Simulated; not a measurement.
# HfNb2O2: what a guessed cell relaxes into, part 2 of 3

Where does this trial cell of HfNb2O2 go when cell and atoms are let free?

DFT PBE, scalar-relativistic, plane waves, PAW. Earlier steps stand in the parts before.

## 3. A loose first relaxation

The input, input.yaml:

```yaml
crystal:
  lattice:
    - [4.18450836, 0.0, 0.0]
    - [0.0, 4.18450836, 0.0]
    - [0.0, 0.0, 4.54090465]
  atoms:
    - { symbol: Hf, position: [0.5, 0.5, 0.5] }
    - { symbol: Nb, position: [0.0, 0.5, 0.5] }
    - { symbol: Nb, position: [0.5, 0.0, 0.5] }
    - { symbol: O, position: [0.5, 0.5, 0.81808068] }
    - { symbol: O, position: [0.5, 0.5, 0.18191932] }
basis:
  ecutwfc: 420
kpoints:
  mp_grid: { grid: [4, 4, 4] }
hamiltonian:
  xc: pbe
scf:
  occupations: { method: gaussian, width: 0.1 }
  lower_state_search: "off"
output:
  forces: true
  stress: true
  eigenvalues: true
relax:
  adjacent_minimum: "off"
  f_tol: 0.04
  max_steps: 70
  cell: { stress_tol: 0.4 }
```

Launch:

```
dft run input.yaml --threads 1 --pin off --max-ram 2560MiB --backend cpu --events-out ev --progress --plain --runs-dir out
```

What it wrote:

```text
Warning: RAYON_NUM_THREADS=1 ignored (pool sized by the plan → 1); use --threads N
Engine: dft, x86_64-unknown-linux-gnu
Pseudopotentials: kind: paw
Pseudopotential: Hf, paw, valence charge 26, recommended cutoff 420 eV (normal), Hf.paw
Pseudopotential: Nb, paw, valence charge 13, recommended cutoff 420 eV (normal), Nb.paw
Pseudopotential: O, paw, valence charge 6, recommended cutoff 420 eV (normal), O.paw
Functional definition: PBE
  parameter kappa = 0.804
  parameter beta = 0.06672455060314922
  exchange = pbe_x(kappa = kappa, mu = beta*pi^2/3)
  correlation = pbe_c(beta = beta)
Crystal: 5 atoms, lattice volume = 79.512 Å³
Basis set: ecut = 420 eV, 1559 PW (Γ), exchange–correlation on 60×60×64 points (8 copies of the dense FFT grid, shifted against one another)
Bands: 39, of which v1, the nominal top of the filled ones, is band 32 counted from 1 (31 counted from 0)
Symmetry: 16 space group operations
Space group: P4/mmm (ITA 123), of the structure as read, at distance tolerance 4.3e-5 Å
k-points: 18 of 64
Non-local potential: Hf, projectors of the file, l = 0: 3, l = 1: 2, l = 2: 2, l = 3: 3
Non-local potential: Nb, projectors of the file, l = 0: 3, l = 1: 2, l = 2: 2, l = 3: 1
Non-local potential: O, projectors of the file, l = 0: 2, l = 1: 2, l = 2: 1
PAW form: soft (Blöchl's): semilocal exchange-correlation on the pseudo side does not see the compensation charge
PAW one-centre angular grid: Hf, 590 points (default); XC on 64 Gauss nodes
PAW one-centre angular grid: Nb, 590 points (default); XC on 64 Gauss nodes
PAW one-centre angular grid: O, 110 points (default); XC on 64 Gauss nodes
Initial density: superposition of atomic densities (neutral atoms: chi_scale 0, normalization atom), corrected by the library's trained network
Initial wavefunctions: pseudopotential atomic-orbital guess
Functional: x = pbe(κ = 0.804, μ = 0.2195149727645171), c = pbe(β = 0.06672455060314922)
SCF iter   1: F=—  HF=-25925.219342 eV  |F-HF|=—  |Δ(HF+E_count)|=         —  Δρ=5.15e-2  dr2=1.15e0  ethr=1.77e-3  ⟨swp⟩=5.3  Hψ=2858  notcnv=0
preconditioner: auto → LDOS  [metal: Δε(μ)=0.025 eV  Ē_g=15.858 eV  σ=0.100 eV  W_gap=0.14  n_scr=26 (ndim 8)  ℏωp=30.3 eV  f_vac=0.173  D(μ)=6.55/eV (n_scr^D=80)  β→1.0]
SCF iter   2: F=—  HF=-25924.988065 eV  |F-HF|=—  |Δ(HF+E_count)|=   2.31e-1  Δρ=2.90e-2  dr2=2.56e-1  ethr=1.77e-3  ⟨swp⟩=2.2  Hψ=1429  notcnv=0  defer=24
SCF iter   3: F=—  HF=-25925.006543 eV  |F-HF|=—  |Δ(HF+E_count)|=   1.85e-2  Δρ=6.64e-3  dr2=2.48e-2  ethr=4.01e-4  ⟨swp⟩=2.9  Hψ=1420  notcnv=0  defer=26
SCF iter   4: F=—  HF=-25924.995822 eV  |F-HF|=—  |Δ(HF+E_count)|=   1.07e-2  Δρ=3.51e-3  dr2=8.43e-3  ethr=3.88e-5  ⟨swp⟩=2.7  Hψ=1399  notcnv=0  defer=24
SCF iter   5: F=—  HF=-25924.991793 eV  |F-HF|=—  |Δ(HF+E_count)|=   4.03e-3  Δρ=1.33e-3  dr2=1.23e-3  ethr=1.32e-5  ⟨swp⟩=2.3  Hψ=1220  notcnv=0  defer=24
SCF iter   6: F=—  HF=-25924.991387 eV  |F-HF|=—  |Δ(HF+E_count)|=   4.06e-4  Δρ=3.83e-4  dr2=1.04e-4  ethr=1.92e-6  ⟨swp⟩=2.1  Hψ=1203  notcnv=0  defer=24
SCF iter   7: F=—  HF=-25924.991363 eV  |F-HF|=—  |Δ(HF+E_count)|=   2.39e-5  Δρ=5.23e-5  dr2=1.77e-6  ethr=1.62e-7  ⟨swp⟩=2.1  Hψ=1133  notcnv=0  defer=24
SCF iter   8: F=—  HF=-25924.991219 eV  |F-HF|=—  |Δ(HF+E_count)|=   1.44e-4  Δρ=2.06e-5  dr2=1.24e-7  ethr=2.77e-9  ⟨swp⟩=2.2  Hψ=1281  notcnv=0  defer=24
SCF iter   9: F=-25924.991219 eV  HF=-25924.991219 eV  |F-HF|=7.33e-9  |Δ(HF+E_count)|=   1.60e-8  Δρ=3.37e-6  dr2=1.05e-8  ethr=1.56e-10  ⟨swp⟩=10.2  Hψ=2910  notcnv=0
SCF 1 converged in 9 iterations: F = -25924.991219 eV  dr2 = 1.05e-8
relax step   1: F+E_penalty+E_count = -25924.99121933 eV  Δ(F+E_penalty+E_count) = +0.000e0 eV  max|allowed force component| = 3.374e1 eV/Å  Δτ_max = 0.0000 Å  P = +155.337 GPa  Ω = 79.512 Å³  (9 SCF iters, dr2 threshold 1.00e-7 eV, accepted)
Crystal: 5 atoms, lattice volume = 90.118 Å³
Basis set: ecut = 420 eV, 1743 PW (Γ), exchange–correlation on 60×60×64 points (8 copies of the dense FFT grid, shifted against one another)
Initial density: handed on by an earlier stage of this run
Initial wavefunctions: those handed on with the density
iter 1 solved again at ethr=1.10e-3 eV; its pass at ethr=3.10e-3 eV (dr2=7.06e-1 eV) is discarded
SCF iter   1: F=—  HF=-25937.582047 eV  |F-HF|=—  |Δ(HF+E_count)|=         —  Δρ=3.03e-2  dr2=6.97e-1  ethr=1.10e-3  ⟨swp⟩=1.2  Hψ=3924  notcnv=0
preconditioner: auto → LDOS  [metal: Δε(μ)=0.043 eV  Ē_g=15.002 eV  σ=0.100 eV  W_gap=0.23  n_scr=26 (ndim 8)  ℏωp=28.5 eV  f_vac=0.209  D(μ)=5.10/eV (n_scr^D=48)  β→1.0]
SCF iter   2: F=—  HF=-25937.422492 eV  |F-HF|=—  |Δ(HF+E_count)|=   1.60e-1  Δρ=1.12e-2  dr2=7.29e-2  ethr=1.09e-3  ⟨swp⟩=2.8  Hψ=1494  notcnv=0  defer=1
SCF iter   3: F=—  HF=-25937.417693 eV  |F-HF|=—  |Δ(HF+E_count)|=   4.80e-3  Δρ=4.52e-3  dr2=1.92e-2  ethr=1.14e-4  ⟨swp⟩=2.0  Hψ=1517  notcnv=0  defer=21
SCF iter   4: F=—  HF=-25937.409233 eV  |F-HF|=—  |Δ(HF+E_count)|=   8.46e-3  Δρ=1.59e-3  dr2=2.32e-3  ethr=3.00e-5  ⟨swp⟩=2.0  Hψ=1232  notcnv=0  defer=21
SCF iter   5: F=—  HF=-25937.408340 eV  |F-HF|=—  |Δ(HF+E_count)|=   8.94e-4  Δρ=3.94e-4  dr2=2.24e-4  ethr=3.62e-6  ⟨swp⟩=2.0  Hψ=1252  notcnv=0  defer=21
SCF iter   6: F=—  HF=-25937.408075 eV  |F-HF|=—  |Δ(HF+E_count)|=   2.65e-4  Δρ=1.52e-4  dr2=3.77e-5  ethr=3.49e-7  ⟨swp⟩=2.1  Hψ=878  notcnv=0  defer=21
SCF iter   7: F=—  HF=-25937.408084 eV  |F-HF|=—  |Δ(HF+E_count)|=   8.90e-6  Δρ=4.40e-5  dr2=1.75e-6  ethr=5.89e-8  ⟨swp⟩=2.0  Hψ=1089  notcnv=0  defer=21
SCF iter   8: F=-25937.408085 eV  HF=-25937.408085 eV  |F-HF|=3.50e-9  |Δ(HF+E_count)|=   7.41e-7  Δρ=1.06e-5  dr2=1.13e-7  ethr=7.81e-10  ⟨swp⟩=9.4  Hψ=3671  notcnv=0
SCF 2 converged in 8 iterations: F = -25937.408085 eV  dr2 = 1.13e-7
relax step   2: F+E_penalty+E_count = -25937.40808468 eV  Δ(F+E_penalty+E_count) = -1.242e1 eV  max|allowed force component| = 1.487e1 eV/Å  Δτ_max = 0.0993 Å  P = +81.013 GPa  Ω = 90.118 Å³  energy of the carried Pulay correction = -7.990e-2 eV  (8 SCF iters, dr2 threshold 5.00e-7 eV, accepted)
Crystal: 5 atoms, lattice volume = 102.790 Å³
Basis set: ecut = 420 eV, 2001 PW (Γ), exchange–correlation on 60×60×64 points (8 copies of the dense FFT grid, shifted against one another)
iter 1 solved again at ethr=1.63e-3 eV; its pass at ethr=3.10e-3 eV (dr2=1.04e0 eV) is discarded
SCF iter   1: F=—  HF=-25944.032826 eV  |F-HF|=—  |Δ(HF+E_count)|=         —  Δρ=3.02e-2  dr2=1.04e0  ethr=1.63e-3  ⟨swp⟩=1.0  Hψ=3775  notcnv=0
preconditioner: auto → LDOS  [metal: Δε(μ)=0.054 eV  Ē_g=9.041 eV  σ=0.100 eV  W_gap=0.30  n_scr=26 (ndim 8)  ℏωp=23.2 eV  f_vac=0.229  D(μ)=3.33/eV (n_scr^D=26)  β→1.0]
SCF iter   2: F=—  HF=-25943.779078 eV  |F-HF|=—  |Δ(HF+E_count)|=   2.54e-1  Δρ=1.36e-2  dr2=2.85e-1  ethr=1.63e-3  ⟨swp⟩=3.0  Hψ=1429  notcnv=0  defer=4
SCF iter   3: F=—  HF=-25943.721446 eV  |F-HF|=—  |Δ(HF+E_count)|=   5.76e-2  Δρ=3.31e-3  dr2=1.91e-2  ethr=4.46e-4  ⟨swp⟩=2.5  Hψ=1330  notcnv=0  defer=20
SCF iter   4: F=—  HF=-25943.717896 eV  |F-HF|=—  |Δ(HF+E_count)|=   3.55e-3  Δρ=1.12e-3  dr2=2.37e-3  ethr=2.98e-5  ⟨swp⟩=2.1  Hψ=1271  notcnv=0  defer=19
SCF iter   5: F=—  HF=-25943.717143 eV  |F-HF|=—  |Δ(HF+E_count)|=   7.53e-4  Δρ=4.78e-4  dr2=5.97e-4  ethr=3.70e-6  ⟨swp⟩=2.0  Hψ=1255  notcnv=0  defer=19
SCF iter   6: F=—  HF=-25943.717282 eV  |F-HF|=—  |Δ(HF+E_count)|=   1.39e-4  Δρ=1.98e-4  dr2=8.07e-5  ethr=9.33e-7  ⟨swp⟩=2.0  Hψ=1001  notcnv=0  defer=19
SCF iter   7: F=—  HF=-25943.716872 eV  |F-HF|=—  |Δ(HF+E_count)|=   4.10e-4  Δρ=7.97e-5  dr2=1.13e-5  ethr=1.26e-7  ⟨swp⟩=2.0  Hψ=1206  notcnv=0  defer=18
SCF iter   8: F=-25943.716874 eV  HF=-25943.716874 eV  |F-HF|=1.82e-7  |Δ(HF+E_count)|=   1.46e-6  Δρ=1.69e-5  dr2=3.38e-7  ethr=7.81e-10  ⟨swp⟩=9.1  Hψ=4001  notcnv=0
SCF 3 converged in 8 iterations: F = -25943.716874 eV  dr2 = 3.38e-7
relax step   3: F+E_penalty+E_count = -25943.71687356 eV  Δ(F+E_penalty+E_count) = -6.309e0 eV  max|allowed force component| = 1.044e1 eV/Å  Δτ_max = 0.0752 Å  P = +36.402 GPa  Ω = 102.790 Å³  energy of the carried Pulay correction = -1.633e-1 eV  (8 SCF iters, dr2 threshold 5.00e-7 eV, accepted)
[... from here on, the SCF cycles and remarks between the steps are left out ...]
relax step   4: F+E_penalty+E_count = -25942.51317466 eV  Δ(F+E_penalty+E_count) = +1.204e0 eV  max|allowed force component| = 3.837e1 eV/Å  Δτ_max = 0.1946 Å  P = +30.642 GPa  Ω = 111.902 Å³  energy of the carried Pulay correction = -2.165e-1 eV  (9 SCF iters, dr2 threshold 5.00e-7 eV, rejected (line search))
relax step   5: F+E_penalty+E_count = -25945.68018625 eV  Δ(F+E_penalty+E_count) = -1.963e0 eV  max|allowed force component| = 5.768e0 eV/Å  Δτ_max = 0.0442 Å  P = +22.342 GPa  Ω = 109.422 Å³  energy of the carried Pulay correction = -2.025e-1 eV  (11 SCF iters, accepted)
relax step   6: F+E_penalty+E_count = -25946.71253166 eV  Δ(F+E_penalty+E_count) = -1.032e0 eV  max|allowed force component| = 2.348e-1 eV/Å  Δτ_max = 0.0493 Å  P = +11.405 GPa  Ω = 116.785 Å³  energy of the carried Pulay correction = -2.431e-1 eV  (8 SCF iters, dr2 threshold 5.00e-7 eV, accepted)
relax step   7: F+E_penalty+E_count = -25947.01565537 eV  Δ(F+E_penalty+E_count) = -3.031e-1 eV  max|allowed force component| = 3.196e-3 eV/Å  Δτ_max = 0.0002 Å  P = +1.074 GPa  Ω = 125.972 Å³  energy of the carried Pulay correction = -2.897e-1 eV  (8 SCF iters, dr2 threshold 5.00e-7 eV, accepted)
relax step   8: F+E_penalty+E_count = -25947.01066919 eV  Δ(F+E_penalty+E_count) = +4.986e-3 eV  max|allowed force component| = 1.353e-3 eV/Å  Δτ_max = 0.0001 Å  P = -0.473 GPa  Ω = 127.581 Å³  energy of the carried Pulay correction = -2.975e-1 eV  (7 SCF iters, dr2 threshold 5.00e-7 eV, accepted)
relax step   9: F+E_penalty+E_count = -25947.01411270 eV  Δ(F+E_penalty+E_count) = -3.444e-3 eV  max|allowed force component| = 5.810e-3 eV/Å  Δτ_max = 0.0002 Å  P = +0.000 GPa  Ω = 127.065 Å³  energy of the carried Pulay correction = -2.950e-1 eV  (6 SCF iters, dr2 threshold 5.00e-7 eV, accepted)
relax step  10: F+E_penalty+E_count = -25947.86239940 eV  Δ(F+E_penalty+E_count) = -8.483e-1 eV  max|allowed force component| = 3.246e-1 eV/Å  Δτ_max = 0.0000 Å  P = +6.369 GPa  Ω = 127.065 Å³  stress off target by 6.89e0 GPa  SCF on the basis re-selected at this cell (its energy is not comparable with the rows above)  (9 SCF iters)
relax step  11: F+E_penalty+E_count = -25948.06205814 eV  Δ(F+E_penalty+E_count) = -1.997e-1 eV  max|allowed force component| = 9.150e-2 eV/Å  Δτ_max = 0.0052 Å  P = +1.112 GPa  Ω = 136.411 Å³  energy of the carried Pulay correction = -1.603e-2 eV  (8 SCF iters, dr2 threshold 5.00e-7 eV, accepted)
relax step  12: F+E_penalty+E_count = -25948.07226705 eV  Δ(F+E_penalty+E_count) = -1.021e-2 eV  max|allowed force component| = 4.925e-2 eV/Å  Δτ_max = 0.0013 Å  P = +0.145 GPa  Ω = 138.785 Å³  energy of the carried Pulay correction = -2.126e-2 eV  (7 SCF iters, dr2 threshold 5.00e-7 eV, accepted)
relax step  13: F+E_penalty+E_count = -25948.07306723 eV  Δ(F+E_penalty+E_count) = -8.002e-4 eV  max|allowed force component| = 3.020e-2 eV/Å  Δτ_max = 0.0022 Å  P = +0.067 GPa  Ω = 139.221 Å³  energy of the carried Pulay correction = -2.274e-2 eV  (6 SCF iters, dr2 threshold 5.00e-7 eV, accepted)
Basis set: ecut = 420 eV, 2679 PW (Γ), exchange–correlation on 72×72×80 points (8 copies of the dense FFT grid, shifted against one another)
iter 1 solved again at ethr=2.59e-7 eV; its pass at ethr=3.10e-3 eV (dr2=1.66e-4 eV) is discarded
SCF iter   1: F=—  HF=-25948.101370 eV  |F-HF|=—  |Δ(HF+E_count)|=         —  Δρ=6.59e-4  dr2=1.34e-4  ethr=2.59e-7  ⟨swp⟩=3.2  Hψ=4463  notcnv=0
preconditioner: auto → LDOS  [metal: Δε(μ)=0.095 eV  Ē_g=7.868 eV  σ=0.100 eV  W_gap=0.49  n_scr=28 (ndim 8)  ℏωp=19.4 eV  f_vac=0.264  D(μ)=7.36/eV (n_scr^D=80)  β→1.0]
SCF iter   2: F=—  HF=-25948.102819 eV  |F-HF|=—  |Δ(HF+E_count)|=   1.45e-3  Δρ=3.06e-4  dr2=1.05e-4  ethr=2.09e-7  ⟨swp⟩=2.0  Hψ=1060  notcnv=0
SCF iter   3: F=—  HF=-25948.102797 eV  |F-HF|=—  |Δ(HF+E_count)|=   2.16e-5  Δρ=4.94e-5  dr2=3.48e-6  ethr=1.64e-7  ⟨swp⟩=2.0  Hψ=1012  notcnv=0
SCF iter   4: F=—  HF=-25948.102280 eV  |F-HF|=—  |Δ(HF+E_count)|=   5.17e-4  Δρ=3.02e-5  dr2=1.21e-6  ethr=5.44e-9  ⟨swp⟩=2.0  Hψ=1274  notcnv=0
SCF iter   5: F=—  HF=-25948.102279 eV  |F-HF|=—  |Δ(HF+E_count)|=   3.08e-7  Δρ=1.35e-5  dr2=2.91e-7  ethr=1.90e-9  ⟨swp⟩=2.0  Hψ=1231  notcnv=0
SCF iter   6: F=—  HF=-25948.102279 eV  |F-HF|=—  |Δ(HF+E_count)|=   1.93e-9  Δρ=3.15e-6  dr2=1.77e-8  ethr=4.55e-10  ⟨swp⟩=2.0  Hψ=1016  notcnv=0
SCF iter   7: F=-25948.102279 eV  HF=-25948.102279 eV  |F-HF|=1.24e-10  |Δ(HF+E_count)|=   6.37e-9  Δρ=6.28e-7  dr2=1.49e-9  ethr=5.00e-12  ⟨swp⟩=5.1  Hψ=2653  notcnv=0
SCF 14 converged in 7 iterations: F = -25948.102279 eV  dr2 = 1.49e-9
relax step  14: F+E_penalty+E_count = -25948.10227929 eV  Δ(F+E_penalty+E_count) = -2.921e-2 eV  max|allowed force component| = 3.425e-2 eV/Å  Δτ_max = 0.0000 Å  P = +0.227 GPa  Ω = 139.221 Å³  stress off target by 2.61e-1 GPa  SCF on the basis re-selected at this cell (its energy is not comparable with the rows above)  (7 SCF iters)
basis re-selected at this cell: Δ(F+E_penalty+E_count) = -2.921e-2 eV, ΔP = +0.161 GPa vs the last step (what re-selecting the basis moved, of the pressure what is left beyond the Pulay correction that the steps carried, after the strain that the cell walked since its last selection, with what the two solves' SCF thresholds leave and, on support functions, any second-order correction that the steps lacked; it is no measure of the basis error at this ecutwfc). The dense FFT grid was sized anew with the basis: this SCF ran on 36×36×40 points, the steps before it on 36×36×36, so part of this shift can come from that change (see relax.cell in the input reference). This SCF's stress stands 2.61e-1 GPa from its target on what of the cell is left free (relax.cell.stress_tol is 4.00e-1 GPa) and its largest allowed force component is 3.43e-2 eV/Å (relax.f_tol is 4.00e-2 eV/Å): within both
SCF converged after 7 iterations
Free energy (F): -25948.102279 eV
Harris-Foulkes:  -25948.102279 eV  (|F-HF|=1.24e-10)
Internal energy: -25948.065491 eV  (E = F + TS)
E sigma→0 (E₀):  -25948.083885 eV
Entropy (-TS):   -0.036789 eV (-7.358 meV/atom)
Fermi energy:    6.997053 eV
--- Per-component energies (eV) ---
  E_band       = -762.827175
  E_kinetic    = 1560.224094
  E_local      = -13401.020968  (includes V_loc(G=0)·N_el)
  E_nonlocal   = -897.721301
  E_hartree    = 5857.379622
  E_xc         = -790.141573
  E_vxc        = -868.905223  (∫ρ·V_xc dr)
  E_paw        = -13394.137298  (= ΣΔE_a)
  E_vpaw       = 1129.830276  (= ΣTr[D̂ρ^β])
  E_aug_tail   = 0.004759  (compensation charges beyond the density's cutoff)
  E_ewald      = -4882.652827
  E_smearing   = -0.036789  (= −TS)
  E_closure    = -0.000000  (closes the sum)
  Σ components = -25948.102279   (vs F -25948.102279, Δ=0.00e0)
--- Forces (eV/Å), atoms counted from 1 ---
  atom   1  Hf     0.00000000     0.00000000     0.00000000
  atom   2  Nb    -0.00000000     0.00000000     0.00000000
  atom   3  Nb    -0.00000000     0.00000000     0.00000000
  atom   4  O      0.00000000     0.00000000     0.03425129
  atom   5  O      0.00000000     0.00000000    -0.03425129
  max |Σ_I F_I| component: 2.05e-29 eV/Å
--- Stress (GPa, compression-positive) ---
        0.210453       0.000000       0.000000
        0.000000       0.210453       0.000000
        0.000000       0.000000       0.261336
  P = ⅓ Tr σ = 0.2274 GPa (2.274 kbar)
--- Band table (eV; the first three rows and the last of 18) ---
  k-point 0: bands = ["-54.3006", "-48.2587", "-48.2577", "-25.0412", "-25.0412", "-24.6255", "-24.5640", "-24.2861", "-24.2861", "-23.3636", "-22.2509", "-22.2509", "-17.7824", "-8.6202", "-4.2472", "-4.2472", "-4.2401", "-4.2399", "-4.2399", "-4.2238", "-4.1702", "-2.8948", "0.3634", "0.3634", "3.1503", "3.5766", "3.5766", "3.9536", "4.6057", "5.5767", "6.7599", "7.2000", "7.2000", "7.4938", "7.8267", "7.8267", "9.1848", "10.0847", "10.5983"]
  k-point 1: bands = ["-54.3006", "-48.2587", "-48.2577", "-25.0411", "-25.0411", "-24.6267", "-24.5642", "-24.2861", "-24.2861", "-23.3849", "-22.2509", "-22.2509", "-17.6655", "-9.1125", "-4.3104", "-4.2449", "-4.2449", "-4.2402", "-4.2390", "-4.2390", "-4.2238", "-1.9352", "0.1859", "0.1859", "3.1727", "3.9579", "4.1697", "4.1697", "4.6071", "5.6586", "6.7247", "6.7247", "6.9222", "7.6583", "7.7483", "7.7483", "8.9930", "9.1850", "10.8012"]
  k-point 2: bands = ["-54.3006", "-48.2587", "-48.2577", "-25.0411", "-25.0411", "-24.6278", "-24.5643", "-24.2861", "-24.2861", "-23.4057", "-22.2508", "-22.2508", "-17.5438", "-9.5455", "-4.3664", "-4.2433", "-4.2433", "-4.2402", "-4.2372", "-4.2372", "-4.2238", "-1.0488", "0.0359", "0.0359", "3.1853", "3.9622", "4.6085", "5.1947", "5.1947", "5.7423", "5.7805", "5.7805", "7.2448", "7.6937", "7.6937", "7.8452", "8.0765", "9.1852", "9.8996"]
  k-point 17: bands = ["-54.2959", "-48.2661", "-48.2661", "-24.5743", "-24.5743", "-24.3586", "-24.2927", "-24.2476", "-24.2243", "-23.4602", "-23.1867", "-23.1867", "-17.5428", "-9.5365", "-4.3705", "-4.2710", "-4.2710", "-4.2500", "-4.2421", "-4.2421", "-4.2246", "-1.0687", "0.0762", "0.0762", "4.6813", "4.6813", "6.2282", "6.2282", "6.3308", "6.5063", "6.6876", "7.6062", "7.6410", "7.7840", "7.7840", "8.1378", "8.1378", "8.1442", "8.8522"]
--- Relaxed structure (12 steps of the walk, 11 accepted, 2 SCFs on fresh bases) ---
  F+E_penalty+E_count = -25948.10227929 eV   max|allowed force component| = 3.425e-2 eV/Å   (the final SCF, on the basis selected at the relaxed cell)
  cell:  # Å, volume = 139.2209 Å³
    - [5.063596795630932, -4.497996153794274e-33, 0.0]
    - [-4.872829166610463e-33, 5.063596795630932, 0.0]
    - [0.0, 0.0, 5.429831194202591]
  atoms:
    - { symbol: Hf, position: [0.5, 0.5, 0.5] }
    - { symbol: Nb, position: [-7.506069136870368e-37, 0.5, 0.5] }
    - { symbol: Nb, position: [0.5, -2.4905991380049193e-36, 0.5] }
    - { symbol: O, position: [0.5, 0.5, 0.8781223447969227] }
    - { symbol: O, position: [0.5, 0.5, 0.12187765520307724] }
```

Wall time 75 s (1 thread of Intel Xeon Platinum 8375C at 2.90GHz (Ice Lake), shared host); peak memory 0.48 GiB.

Relaxation path:

```
step  energy from step 1 (eV/cell)  largest force component (eV/Å)  pressure (GPa)  volume (Å³)
   1                        0.0000                         33.7366          155.34        79.51
   2                      -12.4169                         14.8711           81.01        90.12
   3                      -18.7257                         10.4389           36.40       102.79
   4                      -17.5220                         38.3719           30.64       111.90
   5                      -20.6890                          5.7681           22.34       109.42
   6                      -21.7213                          0.2348           11.41       116.78
   7                      -22.0244                          0.0032            1.07       125.97
   8                      -22.0194                          0.0014           -0.47       127.58
   9                      -22.0229                          0.0058            0.00       127.06
  10                      -22.8712                          0.3246            6.37       127.06
  11                      -23.0708                          0.0915            1.11       136.41
  12                      -23.0810                          0.0493            0.15       138.78
  13                      -23.0818                          0.0302            0.07       139.22
  14                      -23.1111                          0.0343            0.23       139.22
```

Step 1 is the start. Steps 10, 14 each repeat the geometry before them on a plane-wave basis chosen anew, so the energy can jump there without any move. Step 4 was tried and not accepted. The walk judges its steps with a correction for the finite basis (Pulay term) that this column leaves out, so accepted steps can climb here and lower ones be refused.

|  | before | after | change |
| --- | --- | --- | --- |
| a (Å) | 4.185 | 5.064 | +21.0 % |
| b (Å) | 4.185 | 5.064 | +21.0 % |
| c (Å) | 4.541 | 5.430 | +19.6 % |
| volume (Å³/atom) | 15.90 | 27.84 | +75.1 % |
| shortest distance (Å) | 1.444 | 1.324 | -8.4 % |
| space group (0.01 Å) | P4/mmm | P4/mmm | same |

Forces and stress were held to the start's 16 operations: a distortion of lower symmetry was not tested.

(Part 2 of 3 ends here.)
